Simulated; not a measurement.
# Alloy of AlN and BN (3 of 48 Al sites exchanged), 96 atoms, part 2 of 2

unnamed code, PAW. The steps go on from the part before.

## 3. HSE06 on the final geometry

Contents of in.yaml:

```yaml
crystal:
  lattice:
    - [9.252881, 0.000000, 0.000000]
    - [0.000000, 10.663463, 0.000000]
    - [0.000000, 0.000000, 9.861131]
  atoms:
    - { symbol: Al, position: [0.166832, 0.084374, 0.248702] }
    - { symbol: Al, position: [0.166827, 0.083266, 0.748850] }
    - { symbol: Al, position: [0.998933, 0.334270, 0.249556] }
    - { symbol: Al, position: [0.997268, 0.333055, 0.747866] }
    - { symbol: Al, position: [0.503581, 0.081977, 0.241412] }
    - { symbol: Al, position: [0.508973, 0.081003, 0.752939] }
    - { symbol: Al, position: [0.334709, 0.334262, 0.249544] }
    - { symbol: Al, position: [0.336351, 0.333043, 0.747864] }
    - { symbol: Al, position: [0.166829, 0.583740, 0.248589] }
    - { symbol: Al, position: [0.166813, 0.583298, 0.749161] }
    - { symbol: Al, position: [0.998125, 0.834359, 0.248224] }
    - { symbol: Al, position: [0.995050, 0.833069, 0.748769] }
    - { symbol: Al, position: [0.830079, 0.081989, 0.241419] }
    - { symbol: Al, position: [0.824679, 0.081020, 0.752926] }
    - { symbol: Al, position: [0.666823, 0.331415, 0.241740] }
    - { symbol: Al, position: [0.666817, 0.329693, 0.753623] }
    - { symbol: Al, position: [0.505618, 0.586313, 0.252861] }
    - { symbol: Al, position: [0.505059, 0.589157, 0.742150] }
    - { symbol: Al, position: [0.335516, 0.834346, 0.248235] }
    - { symbol: Al, position: [0.338600, 0.833043, 0.748775] }
    - { symbol: Al, position: [0.827994, 0.586335, 0.252891] }
    - { symbol: Al, position: [0.828590, 0.589178, 0.742150] }
    - { symbol: Al, position: [0.666825, 0.828879, 0.250921] }
    - { symbol: Al, position: [0.995758, 0.165542, 0.497972] }
    - { symbol: Al, position: [0.994649, 0.167337, 0.998644] }
    - { symbol: Al, position: [0.337958, 0.165520, 0.497962] }
    - { symbol: Al, position: [0.339049, 0.167297, 0.998631] }
    - { symbol: Al, position: [0.166834, 0.416794, 0.499446] }
    - { symbol: Al, position: [0.166856, 0.416560, 0.998537] }
    - { symbol: Al, position: [0.995657, 0.668281, 0.498963] }
    - { symbol: Al, position: [0.996838, 0.666337, 0.998584] }
    - { symbol: Al, position: [0.666836, 0.165427, 0.496499] }
    - { symbol: Al, position: [0.506856, 0.420890, 0.498886] }
    - { symbol: Al, position: [0.502383, 0.413298, 0.998458] }
    - { symbol: Al, position: [0.338034, 0.668252, 0.498955] }
    - { symbol: Al, position: [0.336863, 0.666323, 0.998562] }
    - { symbol: Al, position: [0.166856, 0.917763, 0.498830] }
    - { symbol: Al, position: [0.166842, 0.916968, 0.998749] }
    - { symbol: Al, position: [0.826771, 0.420896, 0.498913] }
    - { symbol: Al, position: [0.831315, 0.413326, 0.998469] }
    - { symbol: Al, position: [0.666856, 0.667309, 0.991058] }
    - { symbol: Al, position: [0.506746, 0.910413, 0.502446] }
    - { symbol: Al, position: [0.508027, 0.917877, 0.992017] }
    - { symbol: Al, position: [0.826974, 0.910454, 0.502439] }
    - { symbol: Al, position: [0.825627, 0.917884, 0.992022] }
    - { symbol: B, position: [0.666780, 0.833178, 0.745411] }
    - { symbol: B, position: [0.666904, 0.166531, 0.002259] }
    - { symbol: B, position: [0.666911, 0.674226, 0.504063] }
    - { symbol: N, position: [0.998923, 0.166821, 0.190213] }
    - { symbol: N, position: [0.995037, 0.162525, 0.691326] }
    - { symbol: N, position: [0.334737, 0.166819, 0.190212] }
    - { symbol: N, position: [0.338635, 0.162513, 0.691331] }
    - { symbol: N, position: [0.166832, 0.416211, 0.190558] }
    - { symbol: N, position: [0.166813, 0.414834, 0.690658] }
    - { symbol: N, position: [0.997797, 0.666157, 0.191868] }
    - { symbol: N, position: [0.000458, 0.666831, 0.689537] }
    - { symbol: N, position: [0.666848, 0.166636, 0.167867] }
    - { symbol: N, position: [0.666819, 0.167351, 0.685277] }
    - { symbol: N, position: [0.500318, 0.419426, 0.190763] }
    - { symbol: N, position: [0.504380, 0.418418, 0.690660] }
    - { symbol: N, position: [0.335850, 0.666158, 0.191850] }
    - { symbol: N, position: [0.333203, 0.666824, 0.689544] }
    - { symbol: N, position: [0.166822, 0.916627, 0.190634] }
    - { symbol: N, position: [0.166839, 0.915810, 0.690702] }
    - { symbol: N, position: [0.833339, 0.419444, 0.190789] }
    - { symbol: N, position: [0.829251, 0.418442, 0.690687] }
    - { symbol: N, position: [0.666821, 0.667670, 0.181493] }
    - { symbol: N, position: [0.666829, 0.687026, 0.675839] }
    - { symbol: N, position: [0.504121, 0.914024, 0.185165] }
    - { symbol: N, position: [0.520307, 0.908184, 0.696847] }
    - { symbol: N, position: [0.829532, 0.914041, 0.185166] }
    - { symbol: N, position: [0.813418, 0.908244, 0.696841] }
    - { symbol: N, position: [0.166843, 0.085995, 0.440770] }
    - { symbol: N, position: [0.166837, 0.084670, 0.940703] }
    - { symbol: N, position: [0.996348, 0.336016, 0.441831] }
    - { symbol: N, position: [0.999685, 0.333537, 0.939252] }
    - { symbol: N, position: [0.503709, 0.078096, 0.435492] }
    - { symbol: N, position: [0.520721, 0.092526, 0.946902] }
    - { symbol: N, position: [0.337265, 0.335999, 0.441820] }
    - { symbol: N, position: [0.333978, 0.333521, 0.939253] }
    - { symbol: N, position: [0.166840, 0.584595, 0.440555] }
    - { symbol: N, position: [0.166838, 0.585055, 0.941293] }
    - { symbol: N, position: [0.998470, 0.835373, 0.440939] }
    - { symbol: N, position: [0.997447, 0.835793, 0.940098] }
    - { symbol: N, position: [0.829979, 0.078133, 0.435481] }
    - { symbol: N, position: [0.812907, 0.092570, 0.946926] }
    - { symbol: N, position: [0.666823, 0.330908, 0.433922] }
    - { symbol: N, position: [0.666859, 0.313223, 0.948020] }
    - { symbol: N, position: [0.521225, 0.595118, 0.449338] }
    - { symbol: N, position: [0.502476, 0.580741, 0.934691] }
    - { symbol: N, position: [0.335210, 0.835385, 0.440964] }
    - { symbol: N, position: [0.336186, 0.835786, 0.940103] }
    - { symbol: N, position: [0.812359, 0.595163, 0.449422] }
    - { symbol: N, position: [0.831231, 0.580762, 0.934692] }
    - { symbol: N, position: [0.666863, 0.813312, 0.443191] }
    - { symbol: N, position: [0.666823, 0.829816, 0.912270] }
kpoints:
  mp_grid: { grid: [1, 1, 1] }
hamiltonian:
  xc: hse06
scf:
  occupations: { method: fermi_dirac, width: 0.01 }
output:
  forces: true
  eigenvalues: true
  populations: true
  eigenstates: { kpoints: [[0, 0, 0]], e_range: [-6.0, 6.0], localisation: true }
```

Started as:

```bash
dft run in.yaml --threads 2 --pin off --max-ram 19000MiB --runs-dir r --events-out ev --progress --plain --backend cuda --devices 0, --max-vram 18GiB
```

Standard output:

```text
Pseudopotentials: kind: paw
Functional definition: HSE06
  parameter a = 0.25
  parameter omega = 0.11/bohr
  exchange = pbe_x - a*pbe_x_sr(omega) + a*exact_x_sr(omega)
  correlation = pbe_c
Crystal: 96 atoms, lattice volume = 972.976 Å³
Basis set: ecut = 420 eV, 19017 PW (Γ), exchange–correlation on 128×144×144 points (8 copies of the dense FFT grid, shifted against one another)
Bands: 288, of which v1, the nominal top of the filled ones, is band 192 counted from 1 (191 counted from 0)
Symmetry: 1 space group operations
Space group: P1 (ITA 1), of the structure as read, at distance tolerance 9.9e-5 Å
k-points: 1
Non-local potential: Al, projectors of the file, l = 0: 2, l = 1: 2, l = 2: 1
Non-local potential: B, projectors of the file, l = 0: 2, l = 1: 2, l = 2: 1
Non-local potential: N, projectors of the file, l = 0: 2, l = 1: 2, l = 2: 1
PAW form: soft (Blöchl's): semilocal exchange-correlation on the pseudo side does not see the compensation charge
PAW frozen core: Al, regenerated for the run's functional, and the local potential with it (the file was generated under x = pbe(κ = 0.804, μ = 0.2195149727645171), c = pbe(β = 0.06672455060314922))
PAW frozen core: B, regenerated for the run's functional, and the local potential with it (the file was generated under x = pbe(κ = 0.804, μ = 0.2195149727645171), c = pbe(β = 0.06672455060314922))
PAW frozen core: N, regenerated for the run's functional, and the local potential with it (the file was generated under x = pbe(κ = 0.804, μ = 0.2195149727645171), c = pbe(β = 0.06672455060314922))
PAW one-centre angular grid: Al, 110 points (default); XC on 64 Gauss nodes
PAW one-centre angular grid: B, 110 points (default); XC on 64 Gauss nodes
PAW one-centre angular grid: N, 110 points (default); XC on 64 Gauss nodes
Initial density: superposition of atomic densities (neutral atoms: chi_scale 0, normalization atom), corrected by the library's trained network
Initial wavefunctions: pseudopotential atomic-orbital guess
Functional: x = pbe(κ = 0.804, μ = 0.2195149727645171), c = pbe(β = 0.06672455060314922), warm-up for x = pbe(κ = 0.804, μ = 0.2195149727645171) + 0.25 (exact − pbe) at short range (hse, ω = 0.20786987370883472 Å⁻¹), c = pbe(β = 0.06672455060314922); HSE06 as pw.x's `hse` composes it (authors' and Libxc's form: `xc: wpbeh`)
SCF iter   1: F=—  HF=-43211.060095 eV  |F-HF|=—  |Δ(HF+E_count)|=         —  Δρ=2.44e-3  dr2=9.10e-2  ethr=1.77e-3  ⟨swp⟩=20.0  Hψ=1704  notcnv=2
preconditioner: auto → none  [insulator: Δε(μ)=4.217 eV  Ē_g=13.251 eV  σ=0.010 eV  W_gap=1.00  n_scr=206 (ndim 8)  ℏωp=23.3 eV  f_vac=0.000  D(μ)=0.00/eV (n_scr^D=0)]
SCF iter   2: F=—  HF=-43211.065054 eV  |F-HF|=—  |Δ(HF+E_count)|=   4.96e-3  Δρ=1.05e-3  dr2=1.03e-2  ethr=2.37e-5  ⟨swp⟩=12.0  Hψ=1083  notcnv=0  defer=13
SCF iter   3: F=-43211.064963 eV  HF=-43211.065320 eV  |F-HF|=3.57e-4  |Δ(HF+E_count)|=   2.66e-4  Δρ=3.62e-4  dr2=1.25e-3  ethr=2.68e-6  ⟨swp⟩=10.0  Hψ=865  notcnv=0  defer=8
SCF 1 stopped early in 3 iterations: F = -43211.064963 eV  dr2 = 1.25e-3
Initial density: handed on by an earlier stage of this run
Initial wavefunctions: those handed on with the density
Functional: x = pbe(κ = 0.804, μ = 0.2195149727645171) + 0.25 (exact − pbe) at short range (hse, ω = 0.20786987370883472 Å⁻¹), c = pbe(β = 0.06672455060314922); HSE06 as pw.x's `hse` composes it (authors' and Libxc's form: `xc: wpbeh`)
Exchange kernel: α = 0.2500, screened, ω = 0.2079 Å⁻¹, Wigner–Seitz truncation, v(0) = 899.0848 eV·Å³, q-mesh 1×1×1, nearest image of the exchange supercell L = 9.25 Å, pair-density grid 45×54×48, without the augmentation charges, whose exchange is taken in its separable form (sized by the pseudopotential files, 64×72×72 at the most), smooth part of the exact exchange by density-matrix convolution [...]
Frozen-core exchange: fock
SCF iter   1: F=—  HF=-43232.392236 eV  |F-HF|=—  |Δ(HF+E_count)|=         —  Δρ=6.53e-3  dr2=2.02e-1  ethr=3.26e-6  ⟨swp⟩=14.0  Hψ=1708  notcnv=0
preconditioner: auto → none  [insulator: Δε(μ)=5.536 eV  Ē_g=15.257 eV  σ=0.010 eV  W_gap=1.00  n_scr=206 (ndim 8)  ℏωp=23.3 eV  f_vac=0.000  D(μ)=0.00/eV (n_scr^D=0)]
SCF iter   2: F=—  HF=-43232.319152 eV  |F-HF|=—  |Δ(HF+E_count)|=   7.31e-2  Δρ=2.94e-3  dr2=5.53e-2  ethr=3.26e-6  ⟨swp⟩=5.0  Hψ=928  notcnv=0
SCF iter   3: F=—  HF=-43232.303129 eV  |F-HF|=—  |Δ(HF+E_count)|=   1.60e-2  Δρ=4.42e-4  dr2=1.44e-2  ethr=3.26e-6  ⟨swp⟩=5.0  Hψ=901  notcnv=0
SCF iter   4: F=—  HF=-43232.426798 eV  |F-HF|=—  |Δ(HF+E_count)|=   1.24e-1  Δρ=5.66e-4  dr2=2.59e-3  ethr=8.43e-7  ⟨swp⟩=10.0  Hψ=1248  notcnv=0  defer=1
iter 5 solved again at ethr=3.09e-8 eV; its pass at ethr=6.38e-7 eV (dr2=1.19e-4 eV) is discarded
SCF iter   5: F=—  HF=-43232.426208 eV  |F-HF|=—  |Δ(HF+E_count)|=   5.90e-4  Δρ=1.29e-4  dr2=2.91e-4  ethr=3.09e-8  ⟨swp⟩=4.0  Hψ=1146  notcnv=0
eigensolver tolerance schedule calibrated: the retry pair's looser diagonalisation under-reported the residual by θ = 0.23 (0.17/decade); ethr = c·dr2/N_el runs at the constant in force after the calibration composes with the one it found (an armed cap, an earlier calibration), c = 3.4e-2
SCF iter   6: F=—  HF=-43232.427530 eV  |F-HF|=—  |Δ(HF+E_count)|=   1.32e-3  Δρ=1.06e-4  dr2=1.38e-4  ethr=1.34e-8  ⟨swp⟩=7.0  Hψ=995  notcnv=0
SCF iter   7: F=-43232.427503 eV  HF=-43232.427504 eV  |F-HF|=1.10e-6  |Δ(HF+E_count)|=   2.61e-5  Δρ=1.96e-5  dr2=6.50e-6  ethr=1.17e-8  ⟨swp⟩=4.0  Hψ=627  notcnv=0
SCF 2 stopped early in 7 iterations: F = -43232.427503 eV  dr2 = 6.50e-6
  Residual-converged pass: ⟨swp⟩=4.0  Hψ=680  notcnv=0  max |occ|·‖R‖ = 6.0e-6 eV (tolerance 6.7e-6 eV)  dr2=6.60e-6  dr2_onsite=9.62e-7  max |Δocc| = 0.0e0
hybrid outer 1: dexx = +1.347e-1 eV, tail = 8.60e-5 eV
SCF iter   1: F=—  HF=-43232.427016 eV  |F-HF|=—  |Δ(HF+E_count)|=         —  Δρ=1.88e-5  dr2=5.22e-6  ethr=1.12e-7  ⟨swp⟩=17.0  Hψ=909  notcnv=0
preconditioner: auto → none  [insulator: Δε(μ)=5.573 eV  Ē_g=15.266 eV  σ=0.010 eV  W_gap=1.00  n_scr=206 (ndim 8)  ℏωp=23.3 eV  f_vac=0.000  D(μ)=0.00/eV (n_scr^D=0)]
SCF iter   2: F=—  HF=-43232.427016 eV  |F-HF|=—  |Δ(HF+E_count)|=   9.46e-8  Δρ=8.38e-6  dr2=5.12e-7  ethr=3.61e-10  ⟨swp⟩=5.0  Hψ=793  notcnv=0
SCF iter   3: F=—  HF=-43232.427016 eV  |F-HF|=—  |Δ(HF+E_count)|=   5.45e-7  Δρ=5.15e-6  dr2=1.06e-7  ethr=3.76e-11  ⟨swp⟩=9.0  Hψ=1031  notcnv=0  defer=6
SCF iter   4: F=-43232.427016 eV  HF=-43232.427016 eV  |F-HF|=4.63e-9  |Δ(HF+E_count)|=   1.40e-8  Δρ=1.91e-6  dr2=1.25e-8  ethr=8.09e-12  ⟨swp⟩=7.0  Hψ=587  notcnv=0  defer=2
SCF 3 converged in 4 iterations: F = -43232.427016 eV  dr2 = 1.25e-8
  Residual-converged pass: ⟨swp⟩=2.0  Hψ=480  notcnv=0  max |occ|·‖R‖ = 2.0e-6 eV (tolerance 3.1e-6 eV)  dr2=1.23e-8  dr2_onsite=1.05e-9  max |Δocc| = 0.0e0
[... from here the SCF cycle lines were not kept, up to the last twenty ...]
hybrid outer 2: dexx = +7.012e-7 eV, tail = 3.36e-8 eV, Δε = 7.42e-4 eV (about 1.69e-5 eV left of the loop's levels), ΔF = 2.38e-3 eV/Å (tail 1.98e-4)
NSCF: frozen V_eff on 1 k-points
hybrid SCF converged: 2 outer / 11 inner (+3 warm-up), last move |dexx| = 7.01e-7 eV, tail = 3.36e-8 eV
Stability not checked: this state was not tested for a lower state beside it, because the functional holds exact exchange (a hybrid, or Hartree-Fock), whose exchange loop this test does not read (fock_operator; see scf.lower_state_search)
Free energy (F): -43232.427016 eV
Harris-Foulkes:  -43232.427016 eV  (|F-HF|=4.63e-9)
Internal energy: -43232.427016 eV  (E = F + TS)
E sigma→0 (E₀):  -43232.427016 eV
Fermi energy:    9.287606 eV
--- Per-component energies (eV) ---
  E_band       = 221.140572
  E_kinetic    = 7748.701327
  E_local      = -10816.706818  (includes V_loc(G=0)·N_el)
  E_nonlocal   = 2604.135506
  E_hartree    = 3781.144587
  E_xc         = -3942.413087
  E_vxc        = -4189.716594  (∫ρ·V_xc dr)
  E_exx        = -864.675071  (= α·E_x^exact, valence–valence)
  E_paw        = -27473.220367  (= ΣΔE_a)
  E_vpaw       = -958.219747  (= ΣTr[D̂ρ^β])
  E_aug_tail   = 0.004639  (compensation charges beyond the density's cutoff)
  E_ewald      = -14266.278852
  E_core_change = -3.118873  (= ΣΔE_core)
  E_smearing   = -0.000000  (= −TS)
  E_closure    = -0.000007  (closes the sum)
  Σ components = -43232.427016   (vs F -43232.427016, Δ=0.00e0)
--- Forces (eV/Å), atoms counted from 1 ---
  atom   1  Al    -0.00039577     0.02619345    -0.02518982
  atom   2  Al     0.00119502     0.01089209    -0.01377936
  atom   3  Al    -0.00737234     0.03677769    -0.03298931
  atom   4  Al    -0.00210520     0.04426230    -0.00529133
  atom   5  Al    -0.02411383     0.01311803    -0.05470722
  atom   6  Al     0.08575129     0.07044710    -0.03420605
  atom   7  Al     0.00949977     0.03680945    -0.03270049
  atom   8  Al     0.00543681     0.04451971    -0.00568413
  atom   9  Al    -0.00031135     0.02833996    -0.01647482
  atom  10  Al     0.00240467     0.04102165    -0.02256297
  atom  11  Al    -0.00631556     0.02536622    -0.03070629
  atom  12  Al    -0.01925080    -0.01928836     0.00308504
  atom  13  Al     0.02666280     0.01266956    -0.05431256
  atom  14  Al    -0.08384198     0.07167917    -0.03218326
  atom  15  Al     0.00136631     0.06840543    -0.03170164
  atom  16  Al     0.00054873    -0.00898204    -0.06286174
  atom  17  Al     0.03827946     0.04622498    -0.06765969
  atom  18  Al    -0.04999177     0.03306116    -0.01486816
  atom  19  Al     0.00821842     0.02712181    -0.03103767
  atom  20  Al     0.02118688    -0.01674209     0.00210051
  atom  21  Al    -0.03401156     0.04461565    -0.06829581
  atom  22  Al     0.05230006     0.03348849    -0.01303782
  atom  23  Al     0.00092226    -0.01762211    -0.06870885
  atom  24  Al     0.00540457    -0.04187403    -0.02490260
  atom  25  Al    -0.02075742     0.01298178    -0.00093043
  atom  26  Al    -0.01138015    -0.04039090    -0.02282820
  atom  27  Al     0.01759892     0.01829474     0.00014940
  atom  28  Al    -0.00291983    -0.02209348    -0.01371834
  atom  29  Al    -0.00361697    -0.03880794    -0.02563364
  atom  30  Al    -0.02668095     0.01320045     0.01291605
  atom  31  Al     0.00280931    -0.04182912    -0.03598259
  atom  32  Al     0.00027154    -0.03432776    -0.00508377
  atom  33  Al     0.03748765    -0.05146808     0.00399852
  atom  34  Al    -0.03832224    -0.04949533    -0.00522259
  atom  35  Al     0.02462618     0.01753240     0.01345881
  atom  36  Al    -0.00614951    -0.04134828    -0.03416048
  atom  37  Al    -0.00345407    -0.04057646    -0.01539458
  atom  38  Al    -0.00407034    -0.01857536    -0.02350972
  atom  39  Al    -0.03838581    -0.05136555     0.00425970
  atom  40  Al     0.03583855    -0.04926840    -0.00491211
  atom  41  Al    -0.00213277    -0.06728120    -0.04612092
  atom  42  Al    -0.00297255    -0.07435998    -0.02483969
  atom  43  Al     0.00127447    -0.02512769    -0.02101847
  atom  44  Al     0.00063056    -0.07544367    -0.02404590
  atom  45  Al    -0.00271970    -0.02339395    -0.02260567
  atom  46  B      0.00863706     0.05018139    -0.03213530
  atom  47  B     -0.00827213    -0.03850708    -0.03549336
  atom  48  B     -0.00966210    -0.00153235    -0.03300490
  atom  49  N     -0.00481238    -0.04855717     0.02444668
  atom  50  N      0.02773161    -0.05228476     0.02938035
  atom  51  N      0.00699880    -0.05082195     0.02366911
  atom  52  N     -0.02971758    -0.05321491     0.02695091
  atom  53  N     -0.00138257    -0.04612665     0.03447549
  atom  54  N      0.00071745    -0.04969025     0.00165510
  atom  55  N      0.00752012    -0.03869134     0.04668597
  atom  56  N     -0.02756856    -0.04032953     0.01436886
  atom  57  N     -0.00230572    -0.04638397     0.14078803
  atom  58  N      0.00080432    -0.05052357     0.02469931
  atom  59  N      0.00737755    -0.07105993     0.02860308
  atom  60  N     -0.01225840    -0.05170362     0.01318446
  atom  61  N     -0.00872159    -0.03891117     0.04529579
  atom  62  N      0.02613195    -0.04310240     0.01365101
  atom  63  N      0.00133686    -0.04806373     0.01778660
  atom  64  N     -0.00008716    -0.00296319    -0.00851860
  atom  65  N     -0.00923836    -0.07018353     0.02765125
  atom  66  N      0.01184278    -0.05430392     0.01033426
  atom  67  N     -0.00042156    -0.03055124     0.04135414
  atom  68  N      0.00017896    -0.15037887     0.06148434
  atom  69  N     -0.01238116    -0.03120031     0.04657729
  atom  70  N     -0.17859415     0.00299273    -0.00181709
  atom  71  N      0.01085432    -0.03290625     0.04603602
  atom  72  N      0.16714579    -0.00439593    -0.00146722
  atom  73  N      0.00036197     0.04511496     0.02110247
  atom  74  N     -0.00126505     0.01476412    -0.01321038
  atom  75  N      0.02408119     0.06205593     0.01372701
  atom  76  N     -0.01453593     0.04184646     0.01993745
  atom  77  N      0.00733044     0.07128467     0.04315826
  atom  78  N     -0.17786241    -0.01542854    -0.01233615
  atom  79  N     -0.01772064     0.05975798     0.01344737
  atom  80  N      0.01922018     0.04069835     0.01885786
  atom  81  N     -0.00240940     0.01784576    -0.01108994
  atom  82  N      0.00083273     0.04052963     0.02103103
  atom  83  N     -0.00532422     0.03804580     0.04042202
  atom  84  N      0.00450280     0.06342559     0.00868781
  atom  85  N     -0.00593967     0.06921855     0.04551343
  atom  86  N      0.18784257    -0.02045537    -0.01645590
  atom  87  N     -0.00054717     0.04934404     0.02698837
  atom  88  N     -0.00133911     0.17316018    -0.01935363
  atom  89  N     -0.19068250    -0.01077991    -0.00337284
  atom  90  N      0.00777232     0.07297270     0.03245675
  atom  91  N      0.00866365     0.03203179     0.03752002
  atom  92  N      0.00189179     0.06181605     0.00631460
  atom  93  N      0.20313434    -0.01553932    -0.01190842
  atom  94  N     -0.00875927     0.07206044     0.03310537
  atom  95  N      0.00006158     0.15819732    -0.02186795
  atom  96  N      0.00043078     0.04394147     0.14998925
  max |Σ_I F_I| component: 5.95e-4 eV/Å
--- Band table (eV) ---
  k-point 0: bands = [... 180 lower levels ..., "5.8278", "5.8447", "5.8709", "5.8759", "5.9264", "5.9950", "6.0219", "6.0582", "6.0623", "6.2642", "6.2863", "6.5011", "12.0741", "12.7309", "12.7477", "12.8586", "13.0140", "13.1395", "13.4126", "13.5401", "13.5648", "13.5822", "13.6115", "13.6492", ... 84 higher levels ...]
--- Löwdin populations: 96 sites ---
  site symbol       q [e]
     0     Al      1.8535
     1     Al      1.8689
[... 94 atoms left out ...]
  spilling = 0.008516 (of n_electrons = 384.000000)
```

Run time: 34 s. Hardware: 1 × NVIDIA H100 80GB HBM3 with 2 threads of AMD EPYC 7R13, shared host; peak host memory 2.8 GiB.

At the Γ point alone the filled levels end at 6.501 eV and the empty ones begin at 12.074 eV, a spacing of 5.57 eV.

The states next to the gap (eigenstates.tsv), from the top filled level:

| level (eV) | spin | filling | atoms sharing it | main element | its share | largest atom |
| --- | --- | --- | --- | --- | --- | --- |
| -0.51 | both | 2.00 | 37.6 | N | 0.85 | – |
| -0.48 | both | 2.00 | 44.4 | N | 0.84 | – |
| -0.44 | both | 2.00 | 34.0 | N | 0.85 | – |
| -0.44 | both | 2.00 | 47.6 | N | 0.85 | – |
| -0.24 | both | 2.00 | 47.1 | N | 0.86 | – |
| -0.21 | both | 2.00 | 52.2 | N | 0.86 | – |
| 0.00 | both | 2.00 | 57.1 | N | 0.87 | – |
| 5.57 | both | 0.00 | 89.8 | N | 0.54 | – |

The largest force by HSE06 is 0.20 eV/Å, on N93: the geometry is not this level's minimum.

## 4. Outcome

What follows sums up all 2 parts. Changes of volume or cell count from the first structure of part 1.

| level | time | k points | top filled to lowest empty (eV) |
| --- | --- | --- | --- |
| PBEsol, relaxation | 17 s (GPU) | (¼, ¼, ¼) | 4.97 |
| HSE06 | 34 s (GPU) | Γ | 5.57 |

| quantity | value |
| --- | --- |
| relaxation | 6 recorded steps, 6.10 eV gained |
| largest shift | 0.29 Å (N93) |
| relaxed cell | a = 9.253 Å, b = 10.663 Å, c = 9.861 Å, α = 90.00°, β = 90.00°, γ = 90.00° |
| mean bonds | Al–N 1.891, B–N 1.658 Å |

Relaxation gains 6.10 eV, with shifts up to 0.29 Å (N93), while the volume changes by -0.0 %. The mean lengths of the listed bonds run from B–N 1.66 Å to Al–N 1.89 Å. The relaxation ran on other k points, so part of any difference from the later rows can come from the mesh. With one k point the spacing samples only the states that fold onto it, so it can exceed the gap over the zone.
